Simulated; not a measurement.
**C₂H₆SeSi₂: geometry optimisation**

The task: find the minimum of C₂H₆SeSi₂ nearest to the start.

Computed with an electronic-structure code. Level: RKS PBE0-D4/def2-SVP.

**1. Where the work starts**

11 atoms, charge 0, spin multiplicity 1.

Atoms are counted from 1 here; the program's logs count them from 0.

Bond lengths: Si1–C2 1.870 Å, Si1–H6 1.507 Å, Si1–H7 1.505 Å, Si1–H8 1.508 Å, C2–C3 1.368 Å, C2–Si5 1.872 Å, C3–Se4 1.938 Å, C3–H9 1.107 Å, Se4–Si5 2.341 Å, Si5–H10 1.503 Å, Si5–H11 1.504 Å. Angles: C2–Si1–H6 111.3°, C2–Si1–H7 109.2°, C2–Si1–H8 111.7°, H6–Si1–H7 108.5°, H6–Si1–H8 107.8°, H7–Si1–H8 108.3°, Si1–C2–C3 128.0°, Si1–C2–Si5 136.0°, C3–C2–Si5 96.0°, C2–C3–Se4 113.6°, C2–C3–H9 128.0°, Se4–C3–H9 118.5°, C3–Se4–Si5 68.5°, C2–Si5–Se4 81.9°, C2–Si5–H10 117.0°, C2–Si5–H11 117.6°, Se4–Si5–H10 113.8°, Se4–Si5–H11 114.5° and more.

Geometry (Å):

```mol
C2H6SeSi2
  3D, bonds by distance, orders not assigned

 11 11  0  0  0  0  0  0  0  0999 V2000
   -1.7767   -0.3108   -0.1962 Si  0  0
    0.0225    0.0454    0.1683 C   0  0
    0.5725    0.4870    1.3406 C   0  0
    2.4959    0.7103    1.2590 Se  0  0
    1.6309   -0.0299   -0.7864 Si  0  0
   -2.3409   -1.3215    0.7687 H   0  0
   -1.8985   -0.8622   -1.5909 H   0  0
   -2.6213    0.9346   -0.1053 H   0  0
    0.0541    0.7211    2.2906 H   0  0
    1.8049    0.9532   -1.9102 H   0  0
    2.1221   -1.3840   -1.2178 H   0  0
  1  2  8  0
  1  6  8  0
  1  7  8  0
  1  8  8  0
  2  3  8  0
  2  5  8  0
  3  4  8  0
  3  9  8  0
  4  5  8  0
  5 10  8  0
  5 11  8  0
M  END
```

**2. Relaxation**

Input file input.yaml:

```yaml
crystal:
  periodic: [false, false, false]
  atoms:
    - { symbol: Si, position_ang: [-1.776667, -0.310845, -0.196154] }
    - { symbol: C, position_ang: [0.022479, 0.04539, 0.168324] }
    - { symbol: C, position_ang: [0.572529, 0.48705, 1.340605] }
    - { symbol: Se, position_ang: [2.495947, 0.710252, 1.258996] }
    - { symbol: Si, position_ang: [1.63087, -0.029913, -0.786423] }
    - { symbol: H, position_ang: [-2.340936, -1.321544, 0.768701] }
    - { symbol: H, position_ang: [-1.898484, -0.862229, -1.590851] }
    - { symbol: H, position_ang: [-2.621301, 0.934601, -0.105314] }
    - { symbol: H, position_ang: [0.054138, 0.721069, 2.290635] }
    - { symbol: H, position_ang: [1.804933, 0.953184, -1.910176] }
    - { symbol: H, position_ang: [2.122093, -1.384014, -1.217842] }
basis:
  gaussian: { orbitals: def2-SVP }
hamiltonian:
  xc: pbe0
  dispersion: d4
output:
  forces: true
relax:
  f_tol: 0.003
  max_steps: 120
```

Command:

```sh
$ dft run input.yaml --threads 1 --pin off --max-ram 2560MiB --backend cpu --events-out ev --progress --plain --runs-dir out
```

Output (excerpt; [...] marks lines left out):

```text
Warning: RAYON_NUM_THREADS=1 ignored (pool sized by the plan → 1); use --threads N
[...]
Functional definition: PBE0
[...]
1337 factors; integrals over basis functions are off by at most 3.9e-4 eV
[...]
mean field -83244.51633466 eV, -3059.1795501389 hartree, gradient 6.7e-5 eV, S^2 0.000000; 0 other end points of the search recorded, 0 dependent functions left out
[...]
reference -83244.51636469 eV, -3059.1795512427 hartree; 40, 40 occupied and 86, 86 virtual orbitals, 1337 factors
relax step   1: F+E_penalty+E_count = -83244.80827241 eV  Δ(F+E_penalty+E_count) = +0.000e0 eV  max|allowed force component| = 4.695e-1 eV/Å  Δτ_max = 0.0000 Å  (26 SCF iters, accepted)
[...]
relax step   6: F+E_penalty+E_count = -83244.82843455 eV  Δ(F+E_penalty+E_count) = -2.489e-4 eV  max|allowed force component| = 4.083e-2 eV/Å  Δτ_max = 0.0095 Å  (24 SCF iters, accepted)
[...]
relax step  11: F+E_penalty+E_count = -83244.84645128 eV  Δ(F+E_penalty+E_count) = -4.769e-3 eV  max|allowed force component| = 1.970e-1 eV/Å  Δτ_max = 0.1952 Å  (27 SCF iters, accepted)
[...]
relax step  16: F+E_penalty+E_count = -83244.86615278 eV  Δ(F+E_penalty+E_count) = -2.460e-3 eV  max|allowed force component| = 6.337e-2 eV/Å  Δτ_max = 0.0991 Å  (26 SCF iters, accepted)
[...]
relax step  21: F+E_penalty+E_count = -83244.86815688 eV  Δ(F+E_penalty+E_count) = -9.160e-6 eV  max|allowed force component| = 3.091e-3 eV/Å  Δτ_max = 0.0030 Å  (21 SCF iters, accepted)
[...]
relax step  22: F+E_penalty+E_count = -83244.86815802 eV  Δ(F+E_penalty+E_count) = -1.139e-6 eV  max|allowed force component| = 1.470e-3 eV/Å  Δτ_max = 0.0012 Å  (20 SCF iters, accepted)
1337 factors; integrals over basis functions are off by at most 4.0e-4 eV
mean field -83244.57488408 eV, -3059.1817017903 hartree, gradient 2.4e-5 eV, S^2 0.000000; 1 other end points of the search recorded, 0 dependent functions left out
[...]
reference -83244.57491381 eV, -3059.1817028830 hartree; 40, 40 occupied and 86, 86 virtual orbitals, 1337 factors
Total energy: -83244.86818775 eV, -3059.1924805017 hartree
Atom 0 at    -1.770605    -0.295763    -0.193200 Å, force     0.000118     0.000142     0.000036 eV/Å
Atom 1 at     0.030765     0.007955     0.148087 Å, force     0.000548     0.000143    -0.001470 eV/Å
Atom 2 at     0.592968     0.174634     1.369719 Å, force     0.000387     0.000094     0.000877 eV/Å
Atom 3 at     2.494351     0.467893     1.299578 Å, force     0.000011     0.000057     0.000496 eV/Å
Atom 4 at     1.609943     0.192561    -0.825931 Å, force    -0.000891    -0.000230    -0.000464 eV/Å
Atom 5 at    -2.519195    -0.332648     1.101021 Å, force    -0.000141     0.000039     0.000025 eV/Å
Atom 6 at    -1.964174    -1.594330    -0.910422 Å, force     0.000002    -0.000067     0.000149 eV/Å
Atom 7 at    -2.337381     0.785246    -1.058287 Å, force     0.000051    -0.000100    -0.000114 eV/Å
Atom 8 at     0.085919     0.157991     2.344452 Å, force    -0.000104    -0.000164     0.000462 eV/Å
Atom 9 at     1.733305     1.391447    -1.704673 Å, force     0.000034     0.000043     0.000024 eV/Å
Atom 10 at     2.109705    -1.011986    -1.549844 Å, force    -0.000015     0.000044    -0.000021 eV/Å
Dipole moment:    -0.043216    -0.014115    -0.114216 e Å
```

Wall time 2.6 min (1 thread of Intel Xeon Platinum 8375C at 2.90GHz (Ice Lake), shared host); peak memory 0.35 GiB.

The steps of the relaxation: (the energy doesn't fall at every step)

| step | energy from step 1 (eV) | largest force component (eV/Å) |
| --- | --- | --- |
| 1 | 0.0000 | 0.4695 |
| 2 | -0.0177 | 0.0851 |
| 3 | -0.0187 | 0.0240 |
| 4 | -0.0188 | 0.0283 |
| 5 | -0.0199 | 0.0714 |
| 6 | -0.0202 | 0.0408 |
| 7 | -0.0215 | 0.1115 |
| 8 | -0.0220 | 0.2676 |
| 9 | -0.0247 | 0.1529 |
| 10 | -0.0334 | 0.0795 |
| 11 | -0.0382 | 0.1970 |
| 12 | -0.0433 | 0.1367 |
| 13 | -0.0524 | 0.0171 |
| 14 | -0.0070 | 0.5368 |
| 15 | -0.0554 | 0.0103 |
| 16 | -0.0579 | 0.0634 |
| 17 | -0.0588 | 0.0842 |
| 18 | -0.0595 | 0.0519 |
| 19 | -0.0598 | 0.0183 |
| 20 | -0.0599 | 0.0074 |
| 21 | -0.0599 | 0.0031 |
| 22 | -0.0599 | 0.0015 |

Bond lengths before and after, largest changes first:

| bond | before (Å) | after (Å) | change (Å) |
| --- | --- | --- | --- |
| Se4–Si5 | 2.341 | 2.319 | -0.022 |
| C2–C3 | 1.368 | 1.355 | -0.013 |
| C3–Se4 | 1.938 | 1.925 | -0.013 |
| Si5–H11 | 1.504 | 1.492 | -0.012 |
| Si5–H10 | 1.503 | 1.492 | -0.012 |
| Si1–C2 | 1.870 | 1.858 | -0.012 |
| Si1–H8 | 1.508 | 1.496 | -0.012 |
| Si1–H6 | 1.507 | 1.496 | -0.011 |

**3. Summary of results**

```
             quantity      value
        energy gained  0.0599 eV
root mean square move    0.614 Å
        dipole moment     0.59 D
```

Bond lengths: Si1–C2 1.858 Å, Si1–H6 1.496 Å, Si1–H7 1.496 Å, Si1–H8 1.496 Å, C2–C3 1.355 Å, C2–Si5 1.865 Å, C3–Se4 1.925 Å, C3–H9 1.099 Å, Se4–Si5 2.319 Å, Si5–H10 1.492 Å, Si5–H11 1.492 Å. Angles: C2–Si1–H6 109.3°, C2–Si1–H7 110.8°, C2–Si1–H8 110.8°, H6–Si1–H7 109.2°, H6–Si1–H8 109.2°, H7–Si1–H8 107.5°, Si1–C2–C3 126.0°, Si1–C2–Si5 137.8°, C3–C2–Si5 96.2°, C2–C3–Se4 113.3°, C2–C3–H9 127.3°, Se4–C3–H9 119.4°, C3–Se4–Si5 68.8°, C2–Si5–Se4 81.7°, C2–Si5–H10 117.2°, C2–Si5–H11 117.2°, Se4–Si5–H10 114.4°, Se4–Si5–H11 114.4° and more. No frequencies were computed here.
